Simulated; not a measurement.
# ScMo: a trial structure relaxed, part 4 of 4

Aim: relax ScMo from this start, FeB type (Pnma, No. 62), and see where it ends.

DFT PBE, scalar-relativistic, plane waves, PAW. The steps go on from the part before.

### Step 6. Variant: ecutwfc 36.7 Ry, occupations.method cold, occupations.width 0.2

input.yaml reads:

```yaml
crystal:
  lattice:
    - [9.3009527424, 0.0, 0.0]
    - [0.0, 3.3012209669, 0.0]
    - [0.0, 0.0, 5.204017612]
  atoms:
    - { symbol: Sc, position: [0.2073036007, 0.25, 0.1220157263] }
    - { symbol: Sc, position: [0.7926963993, 0.75, 0.8779842737] }
    - { symbol: Sc, position: [0.2926963993, 0.75, 0.6220157263] }
    - { symbol: Sc, position: [0.7073036007, 0.25, 0.3779842737] }
    - { symbol: Mo, position: [0.0327190588, 0.25, 0.6639559422] }
    - { symbol: Mo, position: [0.9672809412, 0.75, 0.3360440578] }
    - { symbol: Mo, position: [0.4672809412, 0.75, 0.1639559422] }
    - { symbol: Mo, position: [0.5327190588, 0.25, 0.8360440578] }
basis:
  ecutwfc: "36.7 Ry"
kpoints:
  mp_grid: { grid: [4, 12, 8] }
hamiltonian:
  xc: pbe
scf:
  occupations: { method: cold, width: 0.2 }
output:
  forces: true
  eigenvalues: true
  stress: true
```

Command:

```sh
> dft run input.yaml --threads 1 --pin off --max-ram 2560MiB --backend cpu --events-out ev --progress --plain --runs-dir out
```

Output, shortened:

```text
Warning: RAYON_NUM_THREADS=1 ignored (pool sized by the plan → 1); use --threads N
[...]
Pseudopotentials: kind: paw
Pseudopotential: Sc, paw, valence charge 11, recommended cutoff 420 eV (normal), Sc.paw
Pseudopotential: Mo, paw, valence charge 14, recommended cutoff 420 eV (normal), Mo.paw
Functional definition: PBE
[...]
Crystal: 8 atoms, lattice volume = 159.787 Å³
[...]
  atom   5  Mo    -0.02689515     0.00000000     0.00547220
  atom   6  Mo     0.02689515     0.00000000    -0.00547220
  atom   7  Mo     0.02689515    -0.00000000     0.00547220
  atom   8  Mo    -0.02689515     0.00000000    -0.00547220
[...]
--- Stress (GPa, compression-positive) ---
        0.020307       0.000000       0.000000
        0.000000      -0.002530       0.000000
        0.000000       0.000000      -0.026229
  P = ⅓ Tr σ = -0.0028 GPa (-0.028 kbar)
--- Band table (eV; the first three rows and the last of 105) ---
[...]
```

Wall time 41 s (1 thread of INTEL XEON PLATINUM 8581C at 2.10GHz (Emerald Rapids), shared host); peak memory 1.1 GiB.

| run | ending | energy change | pressure (GPa) | gap (eV) | force (eV/Å) | cycles | time |
| --- | --- | --- | --- | --- | --- | --- | --- |
| step 5 | converged | 0 | 0.0 | 0.00 | 0.00 | - | 3.3 min |
| variant | converged | +0.3 meV/atom (σ→0) | 0.0 | 0.00 | 0.03 | 6 | 41 s |

Changing the cutoff and smearing moves the energy by +0.3 meV/atom (σ→0 values), and the largest force goes from 0.00 to 0.03 eV/Å. More than one kind of setting changed, and this run alone doesn't tell their shares apart.

### Step 7. Results

This closing draws on all 4 parts. Changes of volume or cell count from the first structure of part 1.

Formation energies count from the elements, computed with the same settings in runs not shown here.

| quantity | value |
| --- | --- |
| cell | a = 9.301 Å, b = 3.301 Å, c = 5.204 Å, α = 90.00°, β = 90.00°, γ = 90.00° |
| space group | Pnma (No. 62) |
| volume | 19.97 Å³/atom |
| gap on the mesh | none (metal) |
| formation energy from the elements | +0.240 eV/atom |

What this shows: The space group stayed Pnma, and from the first guess the volume went from 17.81 to 19.97 Å³/atom. The formation energy of +0.24 eV/atom is positive, so the elements lie lower than this structure; another structure of the compound can lie lower.
